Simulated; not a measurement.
# Sr2Mg: one candidate structure, part 2 of 2

Aim: relax Sr2Mg from this start, AlB2 type (P6/mmm, No. 191), and see where it ends.

DFT PBE, scalar-relativistic, plane waves, PAW. Earlier steps stand in the parts before.

## 4. Changed: ecutrho_ratio 9, mp_grid.grid [15, 15, 10]

input.yaml reads:

```yaml
crystal:
  lattice:
    - [5.1278199675, 0.0, 0.0]
    - [-2.5639099837, 4.4408223579, 0.0]
    - [0.0, 0.0, 5.5366826892]
  atoms:
    - { symbol: Sr, position: [0.3333333333, 0.6666666667, 0.5] }
    - { symbol: Sr, position: [0.6666666667, 0.3333333333, 0.5] }
    - { symbol: Mg, position: [0.0, 0.0, 0.0] }
basis:
  ecutwfc: 420
  ecutrho_ratio: 9
kpoints:
  mp_grid: { grid: [15, 15, 10] }
hamiltonian:
  xc: pbe
scf:
  occupations: { method: gaussian, width: 0.1 }
output:
  forces: true
  eigenvalues: true
  stress: true
relax:
  adjacent_minimum: "off"
  f_tol: 0.01
  max_steps: 80
  cell: { stress_tol: 0.05 }
```

Launch:

```sh
$ dft run input.yaml --threads 1 --pin off --max-ram 2560MiB --backend cpu --events-out ev --progress --plain --runs-dir out
```

Standard output, shortened:

```text
Warning: RAYON_NUM_THREADS=1 ignored (pool sized by the plan → 1); use --threads N
[...]
Pseudopotentials: kind: paw
Pseudopotential: Sr, paw, valence charge 10, recommended cutoff 420 eV (normal), Sr.paw
Pseudopotential: Mg, paw, valence charge 10, recommended cutoff 420 eV (normal), Mg.paw
Functional definition: PBE
[...]
Crystal: 3 atoms, lattice volume = 126.080 Å³
Basis set: ecut = 420 eV, 2509 PW (Γ), exchange–correlation on 108×108×120 points (8 copies of the dense FFT grid, shifted against one another)
Bands: 19, of which v1, the nominal top of the filled ones, is band 15 counted from 1 (14 counted from 0)
Symmetry: 24 space group operations
Space group: P6/mmm (ITA 191), of the structure as read, at distance tolerance 5.0e-5 Å
k-points: 162 of 2250
[...]
SCF iter   1: F=—  HF=-9009.287591 eV  |F-HF|=—  |Δ(HF+E_count)|=         —  Δρ=3.36e-3  dr2=4.95e-2  ethr=1.77e-3  ⟨swp⟩=9.5  Hψ=20496  notcnv=0
[...]
  P = ⅓ Tr σ = 0.0180 GPa (0.180 kbar)
--- Band table (eV; the first three rows and the last of 162) ---
  k-point 0: bands = ["-70.4616", "-37.2271", "-37.2096", "-37.2096", "-30.7744", "-30.7037", "-12.9769", "-12.9769", "-12.6055", "-12.6055", "-12.5567", "-12.4758", "1.2585", "5.3678", "5.3678", "5.7732", "6.5980", "6.8595", "6.8595"]
[...]
--- Relaxed structure (12 steps of the walk, 12 accepted, 2 SCFs on fresh bases) ---
  F+E_penalty+E_count = -9011.76462219 eV   max|allowed force component| = 8.172e-17 eV/Å   (the final SCF, on the basis selected at the relaxed cell)
  cell:  # Å, volume = 121.5511 Å³
    - [6.161849464736697, -3.468867423510635e-11, 6.980171187127882e-29]
    - [-3.0809247323383073, 5.33631817077487, -1.0738829459064916e-17]
    - [-6.237869278967289e-33, -1.3388847014425216e-17, 3.6966295801999594]
  atoms:
    - { symbol: Sr, position: [0.33333333333333337, 0.6666666666666666, 0.5000000000000001] }
    - { symbol: Sr, position: [0.6666666666666667, 0.3333333333333333, 0.5000000000000001] }
    - { symbol: Mg, position: [1.9963556839560224e-35, -2.831016798078624e-34, 0.0] }
```

Run time: 4.3 min. Hardware: 1 thread of Arm Neoverse V2, shared host; peak memory 0.7 GiB.

```tsv
run	ending	energy change	pressure (GPa)	gap (eV)	force (eV/Å)	cycles	time
step 3	converged	0	0.0	0.00	0.00	-	2.2 min
variant	converged	-2.1 meV/atom	0.0	0.00	0.00	-	4.3 min
```

Changing the numerical grids and k-point mesh moves the energy by -2.1 meV/atom, and the final volume goes from 121.44 to 121.55 Å³. Of the settings changed, the mesh is the one that moves energies this far. Cost: 4.3 min against 2.2 min.

## 5. Relaxation repeated

input.yaml reads:

```yaml
crystal:
  lattice:
    - [6.1926538849, 0.0, 0.0]
    - [-3.0963269424, 5.3629955812, 0.0]
    - [0.0, 0.0, 3.6564804185]
  atoms:
    - { symbol: Sr, position: [0.3333333333, 0.6666666667, 0.5] }
    - { symbol: Sr, position: [0.6666666667, 0.3333333333, 0.5] }
    - { symbol: Mg, position: [0.0, 0.0, 0.0] }
basis:
  ecutwfc: 420
kpoints:
  mp_grid: { grid: [12, 12, 12] }
hamiltonian:
  xc: pbe
scf:
  occupations: { method: gaussian, width: 0.1 }
output:
  forces: true
  stress: true
  eigenvalues: true
relax:
  adjacent_minimum: "off"
  f_tol: 0.01
  max_steps: 80
  cell: { stress_tol: 0.05 }
```

Launch:

```sh
$ dft run input.yaml --threads 1 --pin off --max-ram 2560MiB --backend cpu --events-out ev --progress --plain --runs-dir out
```

Standard output, shortened:

```text
Warning: RAYON_NUM_THREADS=1 ignored (pool sized by the plan → 1); use --threads N
[...]
[... 4 set-up lines as earlier in the session ...]
[...]
Crystal: 3 atoms, lattice volume = 121.436 Å³
Basis set: ecut = 420 eV, 2311 PW (Γ), exchange–correlation on 90×90×50 points (8 copies of the dense FFT grid, shifted against one another)
Bands: 19, of which v1, the nominal top of the filled ones, is band 15 counted from 1 (14 counted from 0)
[... 2 set-up lines as earlier in the session ...]
k-points: 133 of 1728
[...]
SCF iter   1: F=—  HF=-9011.767536 eV  |F-HF|=—  |Δ(HF+E_count)|=         —  Δρ=1.10e-3  dr2=2.91e-3  ethr=1.77e-3  ⟨swp⟩=8.6  Hψ=14946  notcnv=0
[...]
       -0.000000       0.009193       0.000000
        0.000000       0.000000       0.001055
  P = ⅓ Tr σ = 0.0065 GPa (0.065 kbar)
--- Band table (eV; the first three rows and the last of 133) ---
  k-point 0: bands = ["-70.4697", "-37.2345", "-37.2179", "-37.2179", "-30.7907", "-30.7206", "-12.9914", "-12.9914", "-12.6223", "-12.6223", "-12.5728", "-12.4925", "1.2524", "5.3580", "5.3580", "5.7600", "6.5791", "6.8430", "6.8430"]
[...]
--- Relaxed structure (3 steps of the walk, 3 accepted, 1 SCFs on fresh bases) ---
  F+E_penalty+E_count = -9011.77075114 eV   max|allowed force component| = 8.635e-17 eV/Å   (the final SCF, on the basis selected at the relaxed cell)
  cell:  # Å, volume = 121.7056 Å³
    - [6.166305630553178, -2.8744735370351335e-11, 0.0]
    - [-3.0831528152516956, 5.340177323572447, 0.0]
    - [0.0, 0.0, 3.6959817847689296]
  atoms:
    - { symbol: Sr, position: [0.33333333333333337, 0.6666666666666667, 0.5000000000000001] }
    - { symbol: Sr, position: [0.6666666666666666, 0.33333333333333337, 0.5000000000000001] }
    - { symbol: Mg, position: [-6.658085984285503e-35, -2.992621560175334e-35, 0.0] }
```

Wall time 56 s (1 thread of Arm Neoverse V2, shared host); peak memory 0.53 GiB.

Relaxation path:

```csv
step,E - E(step 1) (eV/cell),largest force component (eV/Å),pressure (GPa),volume (Å³)
1,0.0000,0.0000,0.03,121.44
2,-0.0021,0.0000,0.02,121.57
3,-0.0025,0.0000,0.01,121.71
4,-0.0025,0.0000,0.01,121.71
```

Step 1 is the start. Step 4 repeats the geometry before it on a plane-wave basis chosen anew for that cell, so its energy need not be comparable with the rows above.

|  | before | after | change |
| --- | --- | --- | --- |
| a (Å) | 6.193 | 6.166 | -0.4 % |
| b (Å) | 6.193 | 6.166 | -0.4 % |
| c (Å) | 3.656 | 3.696 | +1.1 % |
| volume (Å³/atom) | 40.48 | 40.57 | +0.2 % |
| shortest distance (Å) | 3.575 | 3.560 | -0.4 % |
| space group (0.01 Å) | P6/mmm | P6/mmm | same |

Forces and stress were held to the start's 24 operations: a distortion of lower symmetry was not tested.

## 6. Results

The summary covers parts 1 to 2. Changes of volume or cell count from the first structure of part 1.

Formation energies count from the elements, computed with the same settings in runs not shown here.

```
                          quantity                                                                       value
                              cell  a = 6.166 Å, b = 6.166 Å, c = 3.696 Å, α = 90.00°, β = 90.00°, γ = 120.00°
                       space group                                                            P6/mmm (No. 191)
                            volume                                                               40.57 Å³/atom
                   gap on the mesh                                                                none (metal)
formation energy from the elements                                                              +0.161 eV/atom
```

The space group stayed P6/mmm, and from the first guess the volume went from 42.03 to 40.57 Å³/atom. The formation energy of +0.16 eV/atom is positive, so the elements lie lower than this structure; another structure of the compound can lie lower.
